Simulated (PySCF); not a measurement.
**ClFH4OSi2: NMR shifts at several levels of theory**

How much do the NMR shifts of ClFH4OSi2 (`F[SiH2]O[SiH2]Cl`) depend on the level of theory, and what does each level cost?

Programs: PySCF 2.14.0, with density-fitted response routines of our own. Each step states its level of theory. These are calculated values for one molecule in the gas phase, unless marked as measured. Atoms count from 0, in the outputs and in this text.

### 1 The starting structure

9 atoms, charge 0, multiplicity 1; geometry from: GFN2-xTB. The atoms were then displaced at random by about 0.01 Å, so the start is not that level's minimum.

Bonds of the start (Å): F0–Si1 1.58, Si1–O2 1.60, O2–Si3 1.67, Si3–Cl4 1.99, Si1–H5 1.44, Si1–H6 1.45, Si3–H7 1.45, Si3–H8 1.43.

### 2 Relaxing the molecule at PBE0-D3(BJ)/def2-SVP

The job: settings as JSON, then the geometry in Å.

```
{"job": {"xc": "PBE0", "basis": "def2-SVP", "d3": "d3bj", "grid": 1, "shake": 0.01, "kind": "geom"}, "charge": 0, "multiplicity": 1}
F     -1.597000     1.755850    -0.578330
Si    -1.587470     0.260830    -0.064160
O     -0.073850    -0.224580    -0.222100
Si     1.586170    -0.317020    -0.054250
Cl     1.943250    -0.973360     1.789260
H     -2.353350    -0.526540    -0.998070
H     -1.944250     0.306690     1.337890
H      2.133270     1.013990    -0.234280
H      1.951030    -1.313040    -1.009680
```

The run is started by

```console
OMP_NUM_THREADS=1 python probes_run.py task.json out
```

This one command runs all jobs of the session in turn.

Standard output:

```text
step   0  E = -1215.80146505  max force = 0.042266
step   1  E = -1215.81223402  max force = 0.006728
step   2  E = -1215.81249461  max force = 0.003685
step   3  E = -1215.81256522  max force = 0.001202
step   4  E = -1215.81260901  max force = 0.002073
step   5  E = -1215.81268361  max force = 0.004272
step   6  E = -1215.81273827  max force = 0.002491
step   7  E = -1215.81282295  max force = 0.001164
step   8  E = -1215.81288676  max force = 0.002278
step   9  E = -1215.81280923  max force = 0.008590
step  10  E = -1215.81317491  max force = 0.004201
step  11  E = -1215.81325255  max force = 0.002723
step  12  E = -1215.81327778  max force = 0.000612
step  13  E = -1215.81328268  max force = 0.000449
optimisation converged
```

Wall time 76 s (1 thread of Intel Xeon Platinum 8259CL at 2.50GHz, shared host); peak memory 0.43 GiB.

Along the way: (the energy doesn't fall at every step)

```tsv
step	energy from step 0 (eV)	largest force component (eV/Å)
0	0.0000	2.1734
1	-0.2930	0.3460
2	-0.3001	0.1895
3	-0.3021	0.0618
4	-0.3032	0.1066
5	-0.3053	0.2197
6	-0.3068	0.1281
7	-0.3091	0.0599
8	-0.3108	0.1171
9	-0.3087	0.4417
10	-0.3186	0.2160
11	-0.3208	0.1400
12	-0.3214	0.0315
13	-0.3216	0.0231
```

Close pairs (by a distance rule), those that changed most:

```tsv
bond	before (Å)	after (Å)	change (Å)
Si3–Cl4	1.989	2.064	+0.074
Si3–H8	1.428	1.482	+0.055
Si1–O2	1.597	1.647	+0.050
Si1–H5	1.442	1.481	+0.039
F0–Si1	1.581	1.619	+0.038
Si1–H6	1.447	1.483	+0.035
Si3–H7	1.450	1.484	+0.034
O2–Si3	1.671	1.649	-0.022
```

The next job starts from the end point, and lists it.

```tsv
at the end point	value
point group (found at 0.08 Å tolerance)	C1
rotational constants (GHz, main isotopes)	4.650, 1.179, 1.081
dipole moment (D)	1.36
```

### 3 Nuclear shieldings: PBE0/6-31G*

The job: settings as JSON, then the geometry in Å.

```
{"job": {"kind": "nmr", "xc": "PBE0", "basis": "6-31G*", "pop": true}, "charge": 0, "multiplicity": 1}
F     -1.517139     1.835100     0.053384
Si    -1.568938     0.217627     0.024585
O     -0.096690    -0.352621    -0.443997
Si     1.537135    -0.314319    -0.222506
Cl     1.952123    -0.431131     1.795543
H     -2.563006    -0.195949    -0.992224
H     -1.889086    -0.247193     1.395748
H      2.097610     0.961010    -0.734042
H      2.122799    -1.499207    -0.893186
```

Level: GIAO PBE0/6-31G* NMR shielding, non-relativistic, gas phase.

Standard output:

```text
coarse grid: 9528 points
cycle   1  E = -1216.1169849760  dE =  3.767e-01  |g| = 8.581e-01  |ddm| = 2.733e+00
cycle   2  E = -1215.9306436374  dE =  1.863e-01  |g| = 1.325e+00  |ddm| = 1.575e+00
cycle   3  E = -1216.2529687797  dE = -3.223e-01  |g| = 9.547e-02  |ddm| = 9.864e-01
cycle   4  E = -1216.2548634942  dE = -1.895e-03  |g| = 4.612e-02  |ddm| = 1.401e-01
cycle   5  E = -1216.2552742542  dE = -4.108e-04  |g| = 1.209e-02  |ddm| = 3.863e-02
cycle   6  E = -1216.2553044897  dE = -3.024e-05  |g| = 1.637e-03  |ddm| = 1.247e-02
cycle   7  E = -1216.2553051881  dE = -6.984e-07  |g| = 2.856e-04  |ddm| = 2.199e-03
final grid: 79904 points
cycle   8  E = -1216.2097744548  dE = -3.876e-06  |g| = 4.511e-03  |ddm| = 8.829e-03
cycle   9  E = -1216.2097684473  dE =  6.007e-06  |g| = 7.194e-03  |ddm| = 8.236e-03
cycle  10  E = -1216.2097783700  dE = -9.923e-06  |g| = 3.393e-04  |ddm| = 5.045e-03
cycle  11  E = -1216.2097783939  dE = -2.387e-08  |g| = 7.332e-05  |ddm| = 3.553e-04
cycle  12  E = -1216.2097783947  dE = -7.549e-10  |g| = 3.072e-05  |ddm| = 7.065e-05
converged SCF energy = -1216.2097783947

GIAO shielding tensors (ppm)
atom      isotropic    diamagn.    paramagn.     s11        s22        s33       span
  0 F      338.521     468.355    -129.833    259.440    356.173    399.951    140.510
  1 Si     424.256     878.314    -454.058    404.392    430.913    437.464     33.072
  2 O      247.134     394.804    -147.670    228.190    247.785    265.427     37.238
  3 Si     414.382     878.835    -464.453    397.008    411.243    434.896     37.888
  4 Cl     922.881    1148.283    -225.402    764.005    974.141   1030.498    266.494
  5 H       26.626      28.316      -1.690     23.078     24.345     32.456      9.378
  6 H       26.446      29.124      -2.679     22.923     24.997     31.417      8.495
  7 H       26.196      28.445      -2.250     22.515     24.583     31.490      8.975
  8 H       26.334      27.753      -1.418     22.470     24.544     31.989      9.519
```

Wall time 12 s (1 thread of Intel Xeon Platinum 8259CL at 2.50GHz, shared host); peak memory 0.47 GiB.

The references, computed at this level on geometries of the same kind, shield at (ppm): ¹H TMS 31.96, ²⁹Si TMS 418.1, ¹⁹F CFCl3 198.9, ¹⁷O H2O 324.2, ³⁵Cl HCl 930. Their shielding less the atom's gives the shift. The references are single molecules in the gas phase, so shifts against H2O, NH3, PH3, H3PO4 or CFCl3 are not on the usual liquid scales and can be off by tens of ppm. Atoms listed in one row are averaged.

```tsv
atoms	environment	σ (ppm)	δ (ppm)
H7, H8	hydrogen on a silicon bonded to Cl, O	26.27	5.70
H5, H6	hydrogen on a silicon bonded to F, O	26.54	5.43
F0	fluorine bonded to Si	338.5	-139.6
Si3	silicon bonded to Cl, O, 2 H	414.4	3.7
Si1	silicon bonded to F, O, 2 H	424.3	-6.2
O2	oxygen bonded to 2 Si	247.1	77.0
Cl4	chlorine bonded to Si	923	7
```

The run also stored atomic charges by several schemes (e):

```tsv
atoms	Mulliken	IAO	Hirshfeld	ESP fit
F0	-0.41	-0.52	-0.20	-0.26
Si1	0.94	1.26	0.48	0.65
O2	-0.65	-0.86	-0.30	-0.36
Si3	0.72	1.00	0.41	0.39
Cl4	-0.28	-0.32	-0.14	-0.19
```

Mayer bond orders: F0–Si1 0.95, Si1–O2 0.96, O2–Si3 0.97, Si3–Cl4 0.98.

### 4 Nuclear shieldings: PBE0/6-311+G(2d,p)

The job, as its differences from that of step 3:

```diff
@@ -1,2 +1,2 @@
-{"job": {"kind": "nmr", "xc": "PBE0", "basis": "6-31G*", "pop": true}, "charge": 0, "multiplicity": 1}
+{"job": {"kind": "nmr", "xc": "PBE0", "basis": "6-311+G(2d,p)", "pop": true}, "charge": 0, "multiplicity": 1}
 F     -1.517139     1.835100     0.053384
```

Level: GIAO PBE0/6-311+G(2d,p) NMR shielding, non-relativistic, gas phase.

Standard output:

```text
coarse grid: 9528 points
cycle   1  E = -1216.2123980327  dE =  3.256e-01  |g| = 9.082e-01  |ddm| = 2.498e+00
cycle   2  E = -1215.9823285630  dE =  2.301e-01  |g| = 1.459e+00  |ddm| = 1.198e+00
cycle   3  E = -1216.3459181153  dE = -3.636e-01  |g| = 1.134e-01  |ddm| = 7.888e-01
cycle   4  E = -1216.3479323335  dE = -2.014e-03  |g| = 6.336e-02  |ddm| = 1.394e-01
cycle   5  E = -1216.3486558665  dE = -7.235e-04  |g| = 1.587e-02  |ddm| = 4.628e-02
cycle   6  E = -1216.3486898175  dE = -3.395e-05  |g| = 3.701e-03  |ddm| = 9.940e-03
cycle   7  E = -1216.3486922476  dE = -2.430e-06  |g| = 8.236e-04  |ddm| = 3.504e-03
final grid: 79904 points
cycle   8  E = -1216.3725407528  dE = -2.126e-05  |g| = 6.671e-03  |ddm| = 1.627e-02
cycle   9  E = -1216.3725275406  dE =  1.321e-05  |g| = 1.076e-02  |ddm| = 9.407e-03
cycle  10  E = -1216.3725478771  dE = -2.034e-05  |g| = 6.277e-04  |ddm| = 6.206e-03
cycle  11  E = -1216.3725479397  dE = -6.261e-08  |g| = 1.925e-04  |ddm| = 5.618e-04
cycle  12  E = -1216.3725479490  dE = -9.252e-09  |g| = 2.982e-05  |ddm| = 2.209e-04
cycle  13  E = -1216.3725479492  dE = -1.892e-10  |g| = 9.952e-06  |ddm| = 3.059e-05
converged SCF energy = -1216.3725479492

GIAO shielding tensors (ppm)
atom      isotropic    diamagn.    paramagn.     s11        s22        s33       span
  0 F      335.424     468.305    -132.881    259.783    348.429    398.062    138.279
  1 Si     374.019     873.634    -499.615    355.806    378.070    388.181     32.375
  2 O      233.470     413.685    -180.214    217.781    229.922    252.708     34.927
  3 Si     363.559     876.290    -512.730    346.413    359.177    385.089     38.676
  4 Cl     884.901    1147.477    -262.576    720.875    927.001   1006.828    285.953
  5 H       26.276      27.654      -1.378     22.979     24.037     31.812      8.833
  6 H       26.093      28.075      -1.982     22.759     24.847     30.673      7.914
  7 H       25.593      28.238      -2.645     22.037     24.042     30.702      8.665
  8 H       25.772      27.961      -2.189     21.975     24.124     31.218      9.243
```

It took 24 s on 1 thread of Intel Xeon Platinum 8259CL at 2.50GHz, shared host; peak memory 0.86 GiB.

Key values: δ F0 -160.7, Si3 -19.1, Si1 -29.6, O2 93.1, H7 5.83, H5 5.33 ppm (means over like atoms).

### 5 NMR shieldings: PBE0/def2-SVP

The job, as its differences from that of step 4:

```diff
@@ -1,2 +1,2 @@
-{"job": {"kind": "nmr", "xc": "PBE0", "basis": "6-311+G(2d,p)", "pop": true}, "charge": 0, "multiplicity": 1}
+{"job": {"kind": "nmr", "xc": "PBE0", "basis": "def2-SVP", "pop": true}, "charge": 0, "multiplicity": 1}
 F     -1.517139     1.835100     0.053384
```

Method: GIAO PBE0/def2-SVP NMR shielding, non-relativistic, gas phase.

Standard output:

```text
coarse grid: 9528 points
cycle   1  E = -1215.5275852273  dE =  3.330e-01  |g| = 8.513e-01  |ddm| = 2.885e+00
cycle   2  E = -1215.3446093504  dE =  1.830e-01  |g| = 1.312e+00  |ddm| = 1.619e+00
cycle   3  E = -1215.6604502336  dE = -3.158e-01  |g| = 9.725e-02  |ddm| = 1.014e+00
cycle   4  E = -1215.6623083870  dE = -1.858e-03  |g| = 4.685e-02  |ddm| = 1.423e-01
cycle   5  E = -1215.6627286479  dE = -4.203e-04  |g| = 1.172e-02  |ddm| = 4.042e-02
cycle   6  E = -1215.6627543855  dE = -2.574e-05  |g| = 2.043e-03  |ddm| = 1.194e-02
cycle   7  E = -1215.6627554202  dE = -1.035e-06  |g| = 3.597e-04  |ddm| = 2.660e-03
final grid: 79904 points
cycle   8  E = -1215.8061576695  dE = -4.001e-06  |g| = 5.533e-03  |ddm| = 1.023e-02
cycle   9  E = -1215.8061481554  dE =  9.514e-06  |g| = 8.972e-03  |ddm| = 1.026e-02
cycle  10  E = -1215.8061634477  dE = -1.529e-05  |g| = 3.291e-04  |ddm| = 6.395e-03
cycle  11  E = -1215.8061634694  dE = -2.167e-08  |g| = 8.451e-05  |ddm| = 3.676e-04
cycle  12  E = -1215.8061634705  dE = -1.140e-09  |g| = 2.715e-05  |ddm| = 8.114e-05
cycle  13  E = -1215.8061634707  dE = -1.423e-10  |g| = 6.016e-06  |ddm| = 3.011e-05
converged SCF energy = -1215.8061634707

GIAO shielding tensors (ppm)
atom      isotropic    diamagn.    paramagn.     s11        s22        s33       span
  0 F      341.809     467.502    -125.694    269.082    354.790    401.554    132.472
  1 Si     442.416     879.428    -437.012    420.032    451.750    455.466     35.433
  2 O      252.672     392.908    -140.236    228.469    254.722    274.827     46.358
  3 Si     429.426     879.048    -449.623    411.257    427.179    449.840     38.583
  4 Cl     934.636    1147.923    -213.288    789.362    976.983   1037.561    248.199
  5 H       26.435      28.567      -2.132     22.975     24.123     32.206      9.231
  6 H       26.296      29.558      -3.262     22.813     24.999     31.075      8.261
  7 H       25.729      28.805      -3.075     21.999     24.096     31.093      9.093
  8 H       25.894      27.970      -2.076     21.990     24.086     31.607      9.617
```

Wall time 11 s (1 thread of Intel Xeon Platinum 8259CL at 2.50GHz, shared host); peak memory 0.53 GiB.

Key values: δ F0 -127.2, Si3 -22.3, Si1 -35.2, O2 90.4, H7 5.53, H5 4.98 ppm (means over like atoms).

### 6 Nuclear shieldings: PBE0/def2-TZVP

The job, as its differences from that of step 5:

```diff
@@ -1,2 +1,2 @@
-{"job": {"kind": "nmr", "xc": "PBE0", "basis": "def2-SVP", "pop": true}, "charge": 0, "multiplicity": 1}
+{"job": {"kind": "nmr", "xc": "PBE0", "basis": "def2-TZVP", "pop": true}, "charge": 0, "multiplicity": 1}
 F     -1.517139     1.835100     0.053384
```

Level: GIAO PBE0/def2-TZVP NMR shielding, non-relativistic, gas phase.

Standard output:

```text
coarse grid: 9528 points
cycle   1  E = -1216.2658710231  dE =  3.376e-01  |g| = 8.997e-01  |ddm| = 2.376e+00
cycle   2  E = -1216.0420645023  dE =  2.238e-01  |g| = 1.449e+00  |ddm| = 1.104e+00
cycle   3  E = -1216.3987772210  dE = -3.567e-01  |g| = 1.037e-01  |ddm| = 7.171e-01
cycle   4  E = -1216.4004769409  dE = -1.700e-03  |g| = 6.138e-02  |ddm| = 1.058e-01
cycle   5  E = -1216.4011331937  dE = -6.563e-04  |g| = 1.391e-02  |ddm| = 3.449e-02
cycle   6  E = -1216.4011604375  dE = -2.724e-05  |g| = 3.718e-03  |ddm| = 9.000e-03
cycle   7  E = -1216.4011625892  dE = -2.152e-06  |g| = 7.971e-04  |ddm| = 2.413e-03
final grid: 79904 points
cycle   8  E = -1216.4047604709  dE = -1.771e-05  |g| = 6.396e-03  |ddm| = 1.238e-02
cycle   9  E = -1216.4047494055  dE =  1.107e-05  |g| = 1.000e-02  |ddm| = 7.651e-03
cycle  10  E = -1216.4047668264  dE = -1.742e-05  |g| = 7.523e-04  |ddm| = 4.906e-03
cycle  11  E = -1216.4047669078  dE = -8.148e-08  |g| = 1.566e-04  |ddm| = 4.694e-04
cycle  12  E = -1216.4047669142  dE = -6.334e-09  |g| = 3.671e-05  |ddm| = 1.545e-04
cycle  13  E = -1216.4047669145  dE = -3.379e-10  |g| = 9.106e-06  |ddm| = 2.922e-05
converged SCF energy = -1216.4047669145

GIAO shielding tensors (ppm)
atom      isotropic    diamagn.    paramagn.     s11        s22        s33       span
  0 F      328.157     467.793    -139.637    248.273    345.049    391.149    142.876
  1 Si     364.995     877.808    -512.813    346.410    369.928    378.646     32.237
  2 O      229.111     379.171    -150.060    218.165    224.135    245.033     26.868
  3 Si     354.535     877.547    -523.012    337.031    349.439    377.136     40.105
  4 Cl     885.801    1148.317    -262.516    716.903    932.734   1007.765    290.862
  5 H       26.272      28.492      -2.220     23.067     24.064     31.686      8.618
  6 H       26.101      29.434      -3.333     22.841     24.919     30.543      7.702
  7 H       25.600      28.677      -3.077     22.104     24.051     30.646      8.542
  8 H       25.754      27.924      -2.170     22.026     24.104     31.133      9.107
```

Run time: 27 s. Hardware: 1 thread of Intel Xeon Platinum 8259CL at 2.50GHz, shared host; peak memory 0.95 GiB.

Key values: δ F0 -149.3, Si3 -23.0, Si1 -33.4, O2 103.5, H7 5.80, H5 5.29 ppm (means over like atoms).

### 7 Nuclear shieldings: PBE0/cc-pVDZ

The job, as its differences from that of step 6:

```diff
@@ -1,2 +1,2 @@
-{"job": {"kind": "nmr", "xc": "PBE0", "basis": "def2-TZVP", "pop": true}, "charge": 0, "multiplicity": 1}
+{"job": {"kind": "nmr", "xc": "PBE0", "basis": "cc-pVDZ", "pop": true}, "charge": 0, "multiplicity": 1}
 F     -1.517139     1.835100     0.053384
```

Method: GIAO PBE0/cc-pVDZ NMR shielding, non-relativistic, gas phase.

Standard output:

```text
coarse grid: 9528 points
cycle   1  E = -1216.1096935838  dE =  4.263e-01  |g| = 8.597e-01  |ddm| = 5.141e+00
cycle   2  E = -1215.9142683566  dE =  1.954e-01  |g| = 1.344e+00  |ddm| = 2.976e+00
cycle   3  E = -1216.2454004757  dE = -3.311e-01  |g| = 1.008e-01  |ddm| = 1.652e+00
cycle   4  E = -1216.2474488716  dE = -2.048e-03  |g| = 4.910e-02  |ddm| = 2.531e-01
cycle   5  E = -1216.2479146034  dE = -4.657e-04  |g| = 1.244e-02  |ddm| = 7.317e-02
cycle   6  E = -1216.2479439501  dE = -2.935e-05  |g| = 2.244e-03  |ddm| = 2.426e-02
cycle   7  E = -1216.2479452563  dE = -1.306e-06  |g| = 3.477e-04  |ddm| = 5.408e-03
final grid: 79904 points
cycle   8  E = -1216.2648134310  dE = -2.767e-06  |g| = 4.520e-03  |ddm| = 1.716e-02
cycle   9  E = -1216.2648069886  dE =  6.442e-06  |g| = 7.372e-03  |ddm| = 1.419e-02
cycle  10  E = -1216.2648172620  dE = -1.027e-05  |g| = 3.159e-04  |ddm| = 8.626e-03
cycle  11  E = -1216.2648172836  dE = -2.158e-08  |g| = 9.011e-05  |ddm| = 6.877e-04
cycle  12  E = -1216.2648172849  dE = -1.306e-09  |g| = 2.592e-05  |ddm| = 1.482e-04
cycle  13  E = -1216.2648172850  dE = -1.205e-10  |g| = 5.451e-06  |ddm| = 4.845e-05
converged SCF energy = -1216.2648172850

GIAO shielding tensors (ppm)
atom      isotropic    diamagn.    paramagn.     s11        s22        s33       span
  0 F      344.047     466.572    -122.525    267.788    355.620    408.733    140.945
  1 Si     442.832     880.924    -438.092    424.051    449.435    455.010     30.959
  2 O      251.699     386.138    -134.440    225.284    254.753    275.059     49.774
  3 Si     433.162     880.662    -447.500    415.602    431.329    452.554     36.952
  4 Cl     928.601    1148.827    -220.226    779.824    973.258   1032.720    252.896
  5 H       26.330      28.774      -2.444     22.737     23.892     32.361      9.625
  6 H       26.202      29.587      -3.384     22.534     24.826     31.247      8.713
  7 H       25.674      28.738      -3.063     21.830     23.914     31.280      9.449
  8 H       25.800      28.066      -2.266     21.821     23.863     31.717      9.896
```

It took 12 s on 1 thread of Intel Xeon Platinum 8259CL at 2.50GHz, shared host; peak memory 0.55 GiB.

This run: δ F0 -143.1, Si3 -14.6, Si1 -24.2, O2 91.6, H7 5.55, H5 5.02 ppm (means over like atoms).

### 8 NMR shieldings: PBE0/cc-pVTZ

The job, as its differences from that of step 7:

```diff
@@ -1,2 +1,2 @@
-{"job": {"kind": "nmr", "xc": "PBE0", "basis": "cc-pVDZ", "pop": true}, "charge": 0, "multiplicity": 1}
+{"job": {"kind": "nmr", "xc": "PBE0", "basis": "cc-pVTZ", "pop": true}, "charge": 0, "multiplicity": 1}
 F     -1.517139     1.835100     0.053384
```

Level: GIAO PBE0/cc-pVTZ NMR shielding, non-relativistic, gas phase.

Standard output:

```text
coarse grid: 9528 points
cycle   1  E = -1216.2475494321  dE =  3.551e-01  |g| = 9.042e-01  |ddm| = 5.178e+00
cycle   2  E = -1216.0267052330  dE =  2.208e-01  |g| = 1.450e+00  |ddm| = 2.331e+00
cycle   3  E = -1216.3816511828  dE = -3.549e-01  |g| = 1.059e-01  |ddm| = 1.409e+00
cycle   4  E = -1216.3835019612  dE = -1.851e-03  |g| = 6.013e-02  |ddm| = 1.944e-01
cycle   5  E = -1216.3841333452  dE = -6.314e-04  |g| = 1.398e-02  |ddm| = 6.950e-02
cycle   6  E = -1216.3841614678  dE = -2.812e-05  |g| = 3.297e-03  |ddm| = 1.832e-02
cycle   7  E = -1216.3841634756  dE = -2.008e-06  |g| = 7.375e-04  |ddm| = 4.434e-03
final grid: 79904 points
cycle   8  E = -1216.3985521661  dE = -1.883e-05  |g| = 6.352e-03  |ddm| = 4.373e-02
cycle   9  E = -1216.3985401020  dE =  1.206e-05  |g| = 1.039e-02  |ddm| = 1.699e-02
cycle  10  E = -1216.3985589550  dE = -1.885e-05  |g| = 4.931e-04  |ddm| = 1.069e-02
cycle  11  E = -1216.3985589970  dE = -4.196e-08  |g| = 1.413e-04  |ddm| = 6.867e-04
cycle  12  E = -1216.3985590015  dE = -4.454e-09  |g| = 4.123e-05  |ddm| = 2.229e-04
cycle  13  E = -1216.3985590017  dE = -2.572e-10  |g| = 1.311e-05  |ddm| = 5.042e-05
converged SCF energy = -1216.3985590017

GIAO shielding tensors (ppm)
atom      isotropic    diamagn.    paramagn.     s11        s22        s33       span
  0 F      333.323     465.946    -132.623    253.817    349.505    396.648    142.831
  1 Si     383.058     884.377    -501.319    365.571    387.275    396.328     30.757
  2 O      238.243     373.644    -135.401    219.616    236.363    258.749     39.133
  3 Si     375.502     883.888    -508.385    356.304    369.169    401.034     44.730
  4 Cl     906.024    1148.358    -242.334    748.056    951.274   1018.742    270.687
  5 H       26.250      28.640      -2.390     22.908     24.011     31.831      8.922
  6 H       26.073      29.698      -3.624     22.717     24.818     30.686      7.969
  7 H       25.576      28.944      -3.368     21.965     23.985     30.777      8.812
  8 H       25.730      28.093      -2.363     21.888     24.043     31.260      9.372
```

It took 31 s on 1 thread of Intel Xeon Platinum 8259CL at 2.50GHz, shared host; peak memory 1 GiB.

Key values: δ F0 -150.7, Si3 -15.5, Si1 -23.1, O2 96.6, H7 5.64, H5 5.13 ppm (means over like atoms).

(Continued in part 2 of 2.)
